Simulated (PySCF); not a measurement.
# One shape, several levels: C2H6B2N (SMILES BN(B)[C]=C)

Wanted: a comparison of 3 runs (UMP2/ANO-RCC-MB, UMP2/ANO-RCC-VDZ, UMP2/ANO-RCC-VDZP) of C2H6B2N. Input form: a Python script.

The results are computed with PySCF 2.14.0.

**1. The structure to begin with**

C2H6B2N: 11 atoms, total charge 0, spin state doublet. As SMILES, `BN(B)[C]=C`. Geometry: relaxed at GFN2-xTB. This is one conformer, not always the lowest.

Bond lengths: B1–N2 1.434 Å, N2–B3 1.434 Å, N2–C4 1.338 Å, C4–C5 1.293 Å, B1–H6 1.166 Å, B1–H7 1.171 Å, B3–H8 1.171 Å, B3–H9 1.166 Å, C5–H10 1.079 Å, C5–H11 1.090 Å. Some angles: B1–N2–B3 122.5°, B1–N2–C4 118.7°, B3–N2–C4 118.7°, N2–C4–C5 147.5°, N2–B1–H6 118.6°, N2–B1–H7 119.0°, N2–B3–H8 119.0°, N2–B3–H9 118.6°, C4–C5–H10 121.8°, C4–C5–H11 123.4°.

**2. A single-point energy at UMP2/ANO-RCC-MB (sfX2C) (run 1)**

geometry.xyz

```xyz
11
C2H6B2N
B     -1.237310     1.056310     0.435730
N     -0.088980     0.197900     0.397580
B      0.405640    -0.478370     1.561530
C      0.600080     0.097310    -0.745410
C      0.777450    -0.534580    -1.859420
H     -1.827410     1.156370     1.436920
H     -1.548270     1.631910    -0.535560
H      1.386820    -1.111890     1.475690
H     -0.188440    -0.379070     2.560400
H      1.537900    -0.239690    -2.565120
H      0.182520    -1.396200    -2.162340
```

input.py

```python
# BN(B)[C]=C
from pyscf import gto, scf, mp

system = gto.Mole()
system.atom = 'geometry.xyz'
system.spin = 1
system.verbose = 3
system.charge = 0
system.max_memory = 1860
system.basis = 'ano-rcc-mb'
system.build()

mf = scf.UHF(system)
mf = mf.sfx2c1e()
mf.conv_tol = 1e-10
mf.kernel()
if not mf.converged:
    mf = mf.newton().run(mf.mo_coeff, mf.mo_occ)

pt = mp.MP2(mf, frozen=5).run()
energy = pt.e_tot
print('E = %.10f Eh' % energy)
```

Run with:

```sh
$ OMP_NUM_THREADS=1 python input.py
```

What it wrote:

```text
converged SCF energy = -182.837418485388  <S^2> = 0.96739276  2S+1 = 2.2067105
E(UMP2) = -183.047943209222  E_corr = -0.210524723833289
E(SCS-UMP2) = -183.055871499629  E_corr = -0.218453014240639
E = -183.0479432092 Eh
```

Run time: 6 s. Hardware: 1 thread of Arm Neoverse V1, shared host; peak memory 0.15 GiB.

**3. The energy at UMP2/ANO-RCC-VDZ (sfX2C) (run 2)**

input.py

```python
from pyscf import gto, mp

system = gto.M(
    atom='''
B       -1.237310       1.056310       0.435730
N       -0.088980       0.197900       0.397580
B        0.405640      -0.478370       1.561530
C        0.600080       0.097310      -0.745410
C        0.777450      -0.534580      -1.859420
H       -1.827410       1.156370       1.436920
H       -1.548270       1.631910      -0.535560
H        1.386820      -1.111890       1.475690
H       -0.188440      -0.379070       2.560400
H        1.537900      -0.239690      -2.565120
H        0.182520      -1.396200      -2.162340
''',
    verbose=4,
    max_memory=1860,
    basis='ano-rcc-vdz',
    spin=1,
)

mf = system.UHF()
mf = mf.sfx2c1e()
mf.conv_tol = 1e-10
mf.kernel()
if not mf.converged:
    mf = mf.newton().run(mf.mo_coeff, mf.mo_occ)

pt = mp.MP2(mf, frozen=5).run()
energy = pt.e_tot
print('E = %.10f Eh' % energy)
```

Run with:

```sh
$ OMP_NUM_THREADS=1 python input.py
```

What it wrote:

```text
PySCF version 2.14.0

[... 123 lines left out ...]
converged SCF energy = -183.045916670058  <S^2> = 0.9323663  2S+1 = 2.1747334
[... 1 line left out ...]
******** <class 'pyscf.mp.ump2.UMP2'> ********
nocc = (np.int64(13), np.int64(12)), nmo = (52, 52)
frozen orbitals 5
E(UMP2) = -183.398018108026  E_corr = -0.35210143796833
E(SCS-UMP2) = -183.3972562034  E_corr = -0.351339533341828
E_corr(same-spin) = -0.0821332987155774
E_corr(oppo-spin) = -0.269968139252752
E = -183.3980181080 Eh
```

Run time: 6.9 s. Hardware: 1 thread of Arm Neoverse V1, shared host; peak memory 0.16 GiB.

**4. The energy at UMP2/ANO-RCC-VDZP (sfX2C) (run 3)**

job.py

```python
from pyscf import gto, scf, mp

mol = gto.M(
    atom='''
B     -1.237310     1.056310     0.435730
N     -0.088980     0.197900     0.397580
B      0.405640    -0.478370     1.561530
C      0.600080     0.097310    -0.745410
C      0.777450    -0.534580    -1.859420
H     -1.827410     1.156370     1.436920
H     -1.548270     1.631910    -0.535560
H      1.386820    -1.111890     1.475690
H     -0.188440    -0.379070     2.560400
H      1.537900    -0.239690    -2.565120
H      0.182520    -1.396200    -2.162340
''',
    max_memory=1860,
    verbose=3,
    basis='ano-rcc-vdzp',
    spin=1,
)

mf = scf.UHF(mol)
mf = mf.x2c()
mf.conv_tol = 1e-10
mf.kernel()
if not mf.converged:
    mf = mf.newton().run(mf.mo_coeff, mf.mo_occ)

pt = mp.MP2(mf, frozen=5).run()
etot = pt.e_tot
print(f'total energy: {etot:.8f} hartree')
```

Run with:

```sh
$ OMP_NUM_THREADS=1 python job.py
```

What it wrote:

```text
converged SCF energy = -183.130863503131  <S^2> = 0.89242623  2S+1 = 2.1376868
E(UMP2) = -183.708191401173  E_corr = -0.577327898041749
E(SCS-UMP2) = -183.704405561014  E_corr = -0.573542057883334
total energy: -183.70819140 hartree
```

Run time: 36 s. Hardware: 1 thread of Arm Neoverse V1, shared host; peak memory 0.33 GiB.

**5. The series**

```tsv
run	level	energy (Eh)	dipole moment (D) of the reference	HOMO energy (eV)	LUMO energy (eV)	wall time
1	UMP2/ANO-RCC-MB (sfX2C)	-183.047943	0.55	-10.30	1.29	6 s
2	UMP2/ANO-RCC-VDZ (sfX2C)	-183.398018	0.33	-9.04	2.20	6.9 s
3	UMP2/ANO-RCC-VDZP (sfX2C)	-183.708191	0.29	-8.97	2.32	36 s
```

**6. Results**

```
                                                         quantity          value
                                              run 3: total energy  -183.70819 Eh
                      run 3: dipole moment (Hartree–Fock density)         0.29 D
run 3: HOMO energy (Hartree–Fock orbitals) (highest over α and β)       -8.97 eV
 run 3: LUMO energy (Hartree–Fock orbitals) (lowest over α and β)        2.32 eV
               run 3: correlation energy (5 core orbitals frozen)     -577.3 mEh
                         run 3: ⟨S²⟩ of the reference determinant          0.892
```

What this shows: In run 1 the basis is minimal, so the values are rough. Spin contamination of the reference: run 1 ⟨S²⟩ = 0.97, run 2 ⟨S²⟩ = 0.93, run 3 ⟨S²⟩ = 0.89. All runs together took 49 s, the longest 36 s.
